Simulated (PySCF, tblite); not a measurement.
# C₅H₁₀AsB: geometry, infrared bands and NMR shifts

Aim: predict the infrared bands and NMR shifts of C₅H₁₀AsB (`CC#C[C@@H]1[BH2-][AsH2+]C1`).

Computed with tblite 0.8.0 and PySCF 2.14.0, with density-fitted response routines of our own, on a single molecule in the gas phase. Atoms count from 0, in the outputs and in this text.

## Step 1: Starting geometry

17 atoms, charge 0, multiplicity 1; geometry from: force field or distance geometry start.

Bonds of the start (Å): C0–C1 1.48, C1–C2 1.19, C2–C3 1.47, C3–B4 1.57, B4–As5 2.06, As5–C6 1.99, C6–C3 1.51, C0–H7 1.13, C0–H8 1.11, C0–H9 1.09, C3–H10 1.11, B4–H11 1.20, B4–H12 1.18, As5–H13 1.53, As5–H14 1.55, C6–H15 1.09, C6–H16 1.11.

## Step 2: Geometry optimisation with GFN2-xTB

Job settings and geometry (Å):

```
{"job": {"kind": "relax", "xc": "GFN2-xTB", "basis": "xTB"}, "charge": 0, "multiplicity": 1}
C      3.584500    -0.128300     0.228000
C      2.118900     0.007200     0.372900
C      0.940700     0.125300     0.513700
C     -0.516100     0.306200     0.637600
B     -1.253800    -1.077600     0.519300
As    -2.876900     0.172600     0.265700
C     -1.204600     0.784000    -0.615800
H      4.107700     0.752900     0.709600
H      3.810600    -0.048200    -0.857700
H      3.879700    -1.081600     0.659300
H     -0.833800     0.869400     1.538400
H     -1.036900    -1.740900    -0.451500
H     -1.415800    -1.730000     1.494900
H     -3.979400    -0.343300    -0.655900
H     -3.262800     1.002200     1.521400
H     -0.952900     0.265300    -1.537900
H     -1.116000     1.876800    -0.753900
```

On the command line:

```bash
$ OMP_NUM_THREADS=1 python probes_run.py task.json out
```

The driver reads the jobs from task.json and runs them one after another.

The program printed:

```text
step      E/eV     max force
  0    -523.56856    2.962
  1    -523.87836    4.747
  2    -524.11121    4.285
  3    -524.41040    1.258
  4    -524.62994    1.128
  5    -524.73895    1.014
  6    -524.83634    0.895
  7    -524.90744    0.692
  8    -524.97389    0.662
  9    -525.03499    0.674
 10    -525.07914    0.430
 11    -525.11083    0.507
 12    -525.14234    0.477
 13    -525.17806    0.563
 14    -525.21175    0.483
 15    -525.23741    0.416
 16    -525.25691    0.315
 17    -525.27507    0.303
 18    -525.29567    0.292
 19    -525.31329    0.307
 20    -525.32578    0.267
 21    -525.33801    0.248
 22    -525.34900    0.273
 23    -525.35932    0.309
 24    -525.37039    0.282
 25    -525.38016    0.194
 26    -525.38708    0.209
 27    -525.39290    0.242
 28    -525.39968    0.292
 29    -525.40591    0.229
 30    -525.41177    0.198
 31    -525.41711    0.173
 32    -525.42249    0.228
 33    -525.42762    0.235
 34    -525.43212    0.162
 35    -525.43541    0.170
 36    -525.43892    0.169
 37    -525.44328    0.217
 38    -525.44735    0.175
 39    -525.45157    0.197
 40    -525.45585    0.193
 41    -525.46041    0.205
 42    -525.46559    0.243
 43    -525.47158    0.187
 44    -525.47774    0.208
 45    -525.48329    0.206
 46    -525.48885    0.213
 47    -525.49438    0.218
 48    -525.49882    0.215
 49    -525.50247    0.204
 50    -525.50600    0.198
 51    -525.50985    0.215
 52    -525.51392    0.197
 53    -525.51704    0.198
 54    -525.51956    0.101
 55    -525.52101    0.078
 56    -525.52218    0.088
 57    -525.52333    0.097
 58    -525.52522    0.102
 59    -525.52729    0.118
 60    -525.52912    0.092
 61    -525.53043    0.098
 62    -525.53178    0.089
 63    -525.53369    0.115
 64    -525.53634    0.150
 65    -525.53896    0.157
 66    -525.54120    0.147
 67    -525.54312    0.162
 68    -525.54556    0.244
 69    -525.54857    0.190
 70    -525.55223    0.171
 71    -525.55502    0.144
 72    -525.55721    0.153
 73    -525.55903    0.160
 74    -525.56180    0.120
 75    -525.56367    0.093
 76    -525.56510    0.078
 77    -525.56609    0.074
 78    -525.56700    0.065
 79    -525.56782    0.069
 80    -525.56860    0.058
 81    -525.56910    0.048
 82    -525.56938    0.036
 83    -525.56961    0.038
 84    -525.56993    0.044
 85    -525.57042    0.058
 86    -525.57107    0.057
 87    -525.57174    0.055
 88    -525.57229    0.059
 89    -525.57281    0.054
 90    -525.57341    0.059
 91    -525.57410    0.059
 92    -525.57475    0.052
 93    -525.57535    0.061
 94    -525.57604    0.070
 95    -525.57712    0.085
 96    -525.57894    0.107
 97    -525.58154    0.111
 98    -525.58394    0.100
 99    -525.58553    0.088
100    -525.58642    0.071
101    -525.58699    0.060
102    -525.58766    0.075
103    -525.58832    0.063
104    -525.58884    0.088
105    -525.58918    0.084
106    -525.58940    0.032
107    -525.58954    0.050
108    -525.58962    0.051
109    -525.58969    0.016
110    -525.58972    0.017
111    -525.58977    0.014
112    -525.58981    0.015
113    -525.58984    0.016
114    -525.58986    0.018
115    -525.58989    0.017
116    -525.58993    0.016
117    -525.58996    0.014
118    -525.58998    0.008
```

Step by step: (not every step is listed)

```csv
step,energy from step 0 (eV),largest force (eV/Å)
0,0.0000,2.9619
1,-0.3098,4.7474
2,-0.5426,4.2848
3,-0.8418,1.2577
4,-1.0614,1.1281
5,-1.1704,1.0136
6,-1.2678,0.8955
7,-1.3389,0.6921
8,-1.4053,0.6618
18,-1.7271,0.2924
28,-1.8311,0.2924
38,-1.8788,0.1755
48,-1.9303,0.2145
58,-1.9567,0.1022
68,-1.9770,0.2436
78,-1.9984,0.0651
88,-2.0037,0.0593
98,-2.0154,0.1002
108,-2.0211,0.0510
113,-2.0213,0.0164
114,-2.0213,0.0180
115,-2.0213,0.0172
116,-2.0214,0.0164
117,-2.0214,0.0142
118,-2.0214,0.0076
```

Close pairs (by a distance rule), those that changed most:

```
   bond  before (Å)  after (Å)  change (Å)
 B4–As5       2.064      3.670      +1.606
As5–H14       1.554      1.508      -0.046
  C0–H7       1.132      1.090      -0.042
  C0–C1       1.479      1.446      -0.033
 B4–H11       1.196      1.171      -0.025
  C0–H8       1.112      1.090      -0.022
As5–H13       1.527      1.508      -0.018
  C3–C6       1.508      1.524      +0.016
```

The next job starts from the end point, and lists it.

## Step 3: Vibrational analysis with GFN2-xTB

Job settings and geometry (Å):

```
{"job": {"kind": "ir", "xc": "GFN2-xTB", "basis": "xTB"}, "charge": 0, "multiplicity": 1}
C      3.365041     0.008897     0.131009
C      1.938675    -0.029032     0.363660
C      0.752891    -0.032651     0.578633
C     -0.697025    -0.040434     0.769367
B     -0.502358    -1.587403     0.903452
As    -3.394396     0.386275    -0.196147
C     -1.428537     0.551251    -0.429696
H      3.803026     0.874952     0.627820
H      3.570498     0.070875    -0.937720
H      3.828412    -0.894392     0.528333
H     -0.943827     0.515902     1.678638
H     -0.556624    -2.261109    -0.052901
H     -0.256977    -2.054786     1.947967
H     -3.708652     1.412147    -1.256322
H     -3.477042     1.479915     0.838134
H     -1.145621     0.009179    -1.336425
H     -1.154481     1.602443    -0.569865
```

The program printed:

```text
mode    cm-1     km/mol
  1      14.4      0.19
  2      44.7      0.47
  3      67.7      1.71
  4      95.0     11.00
  5     139.3      0.85
  6     173.4      2.72
  7     212.9     36.15
  8     258.2      2.42
  9     297.1      7.97
 10     349.1      8.29
 11     362.9      2.24
 12     468.5      3.76
 13     611.9     45.21
 14     667.4      3.36
 15     712.3     22.57
 16     787.0     43.35
 17     798.6     51.61
 18     829.3    130.25
 19     852.8     36.32
 20     949.7      6.41
 21    1014.8    133.00
 22    1015.6     22.15
 23    1026.4      6.15
 24    1077.3      8.98
 25    1111.4      3.85
 26    1141.8     10.20
 27    1174.0     52.84
 28    1196.3     48.50
 29    1210.3     32.23
 30    1316.2      3.09
 31    1387.6      3.20
 32    1452.0      5.50
 33    1452.3      5.93
 34    1453.0      1.13
 35    1885.9    949.81
 36    1897.5    583.96
 37    2344.9     40.35
 38    2624.2    109.10
 39    2659.7    149.09
 40    2905.9     42.73
 41    2922.1     65.81
 42    2941.2     47.93
 43    2996.5     19.05
 44    2999.2     21.46
 45    3006.9     26.27
```

The strongest bands and the atoms that carry them (share of the mass-weighted mode):

| cm⁻¹ | km/mol | atoms |
| --- | --- | --- |
| 829 | 130.2 | H11 28 %, H12 25 %, B4 15 %, C3 10 % |
| 1015 | 133.0 | H14 47 %, H13 47 % |
| 1174 | 52.8 | H12 24 %, H11 23 % |
| 1886 | 949.8 | H13 69 %, H14 30 % |
| 1898 | 584.0 | H14 69 %, H13 30 % |
| 2624 | 109.1 | H11 60 %, H12 36 % |
| 2660 | 149.1 | H12 56 %, H11 32 %, B4 11 % |
| 2922 | 65.8 | H10 88 % |

The optimised geometry no longer has the bonds of the starting formula, so what follows describes that rearranged structure.

## Step 4: NMR shieldings: PBE0/pcSseg-1

Same as in step 3 but for these lines:

```diff
@@ -1,2 +1,2 @@
-{"job": {"kind": "ir", "xc": "GFN2-xTB", "basis": "xTB"}, "charge": 0, "multiplicity": 1}
+{"job": {"kind": "nmr", "xc": "PBE0", "basis": "pcSseg-1"}, "charge": 0, "multiplicity": 1}
 C      3.365041     0.008897     0.131009
```

Method: GIAO PBE0/pcSseg-1 NMR shielding, non-relativistic, gas phase.

The program printed:

```text
coarse grid: 63136 points
cycle   1  E = -2456.3130369512  dE = -1.428e-01  |g| = 7.421e-01  |ddm| = 4.182e+00
cycle   2  E = -2456.3127766281  dE =  2.603e-04  |g| = 5.828e-01  |ddm| = 9.251e-01
cycle   3  E = -2456.3491890276  dE = -3.641e-02  |g| = 2.003e-01  |ddm| = 6.182e-01
cycle   4  E = -2456.3570648992  dE = -7.876e-03  |g| = 9.020e-02  |ddm| = 2.269e-01
cycle   5  E = -2456.3589043221  dE = -1.839e-03  |g| = 1.705e-02  |ddm| = 8.295e-02
cycle   6  E = -2456.3589817523  dE = -7.743e-05  |g| = 3.776e-03  |ddm| = 1.965e-02
cycle   7  E = -2456.3589850629  dE = -3.311e-06  |g| = 8.468e-04  |ddm| = 4.605e-03
final grid: 134048 points
cycle   8  E = -2456.3589848750  dE =  1.313e-08  |g| = 1.006e-03  |ddm| = 4.244e-03
cycle   9  E = -2456.3589847370  dE =  1.380e-07  |g| = 1.292e-03  |ddm| = 2.943e-03
cycle  10  E = -2456.3589851252  dE = -3.882e-07  |g| = 1.299e-04  |ddm| = 1.582e-03
cycle  11  E = -2456.3589851290  dE = -3.867e-09  |g| = 4.705e-05  |ddm| = 1.530e-04
cycle  12  E = -2456.3589851296  dE = -5.284e-10  |g| = 1.078e-05  |ddm| = 4.353e-05
converged SCF energy = -2456.3589851296

GIAO shielding tensors (ppm)
atom      isotropic    diamagn.    paramagn.     s11        s22        s33       span
  0 C      180.899     254.945     -74.046    171.042    174.300    197.354     26.311
  1 C       77.264     269.224    -191.960    -34.441     18.135    248.099    282.540
  2 C      114.514     261.054    -146.540      8.605     59.267    275.670    267.065
  3 C      149.343     255.832    -106.489    120.348    143.599    184.080     63.732
  4 B       55.709     193.987    -138.278     13.610     26.800    126.717    113.107
  5 As    1712.458    2872.894   -1160.436   1556.498   1647.400   1933.476    376.978
  6 C      160.426     247.192     -86.766    143.323    154.384    183.571     40.248
  7 H       29.524      28.548       0.976     24.287     27.771     36.514     12.226
  8 H       29.541      30.645      -1.105     24.319     28.077     36.226     11.907
  9 H       29.615      28.028       1.587     24.171     27.904     36.771     12.599
 10 H       28.687      31.611      -2.924     22.323     30.641     33.098     10.775
 11 H       26.509      30.871      -4.362     22.004     28.273     29.250      7.246
 12 H       26.453      30.351      -3.898     23.462     26.654     29.243      5.781
 13 H       28.449      27.909       0.541     21.098     23.968     40.282     19.185
 14 H       28.749      28.484       0.265     21.354     25.289     39.604     18.250
 15 H       30.170      31.389      -1.219     24.817     30.349     35.346     10.529
 16 H       28.776      31.835      -3.058     22.086     29.827     34.416     12.330
```

Wall time 59 s (1 thread of Arm Neoverse N1, shared host); peak memory 0.99 GiB.

The references, computed at this level on geometries of the same kind, shield at (ppm): 1H TMS 31.72, 13C TMS 186.9, 11B BF3·OEt2 100.1, 75As AsH3 1989. Their shielding less the atom's gives the shift. The references are single molecules in the gas phase. Shifts against hydride references such as AlH4− lie on their own scale. Each atom is listed at this fixed geometry, with no averaging over motion; a spectrum would average atoms that exchange fast.

```csv
atoms,σ (ppm),δ (ppm)
C1,77.3,109.7
C2,114.5,72.4
C3,149.3,37.6
C6,160.4,26.5
C0,180.9,6.0
H12,26.45,5.26
H11,26.51,5.21
H13,28.45,3.27
H10,28.69,3.03
H14,28.75,2.97
H16,28.78,2.94
H7,29.52,2.19
H8,29.54,2.18
H9,29.62,2.10
H15,30.17,1.55
B4,55.7,44.4
As5,1712,276
```

The run also stored atomic charges by several schemes (e):

```
atoms  Mulliken    IAO  Hirshfeld  ESP fit
   C0     -0.19  -0.44      -0.09    -0.55
   C1     -0.32   0.00      -0.01     0.33
   C2     -0.01  -0.04      -0.03    -0.54
   C3     -0.34  -0.24      -0.09     0.31
   B4      0.16  -0.02       0.09    -0.03
  As5      0.00   0.21       0.13    -0.17
   C6     -0.29  -0.41      -0.11    -0.23
```

Mayer bond orders: C0–C1 1.26, C1–C2 2.42, C2–C3 1.04, C3–B4 0.90, B4–As5 0.00, As5–C6 1.01, C6–C3 1.01.


## Step 5: Results

| quantity | value |
| --- | --- |
| strongest single infrared mode (GFN2-xTB) | 1886 cm⁻¹, 950 km/mol |
| zero-point energy (GFN2-xTB) | 78.5 kcal/mol |
| 13C shifts against TMS (PBE0/pcSseg-1) | 109.7, 72.4, 37.6, 26.5, 6.0 ppm |
| 1H shifts against TMS (PBE0/pcSseg-1) | 5.26, 5.21, 3.27, 3.03, 2.97, 2.94, 2.19, 2.18, 2.10, 1.55 ppm |
| 11B shifts against BF3·OEt2 (PBE0/pcSseg-1) | 44.4 ppm |
| 75As shifts against AsH3 (PBE0/pcSseg-1) | 276 ppm |

What this shows: The optimisation took 118 steps and gained 2.021 eV; among the close pairs (by a distance rule), B4–As5 changed most, from 2.064 to 3.670 Å. No mode is imaginary among the 45: a minimum at this level. The strongest single mode, at 1886 cm⁻¹, moves mainly H13. Unscaled tight-binding wavenumbers are off by several per cent, some by more. Its intensities can rank the bands wrongly. The structure rearranged or came apart on optimisation; the results belong to the end geometry, not to the formula as drawn. Shifts at one fixed geometry are not the observed spectrum, which averages over the motion. At PBE0/pcSseg-1: The largest span, 377 ppm, is at As5, where the paramagnetic term is -1160 ppm. Spin-orbit coupling is left out, which matters for shieldings and couplings at and beside the heavy atoms.
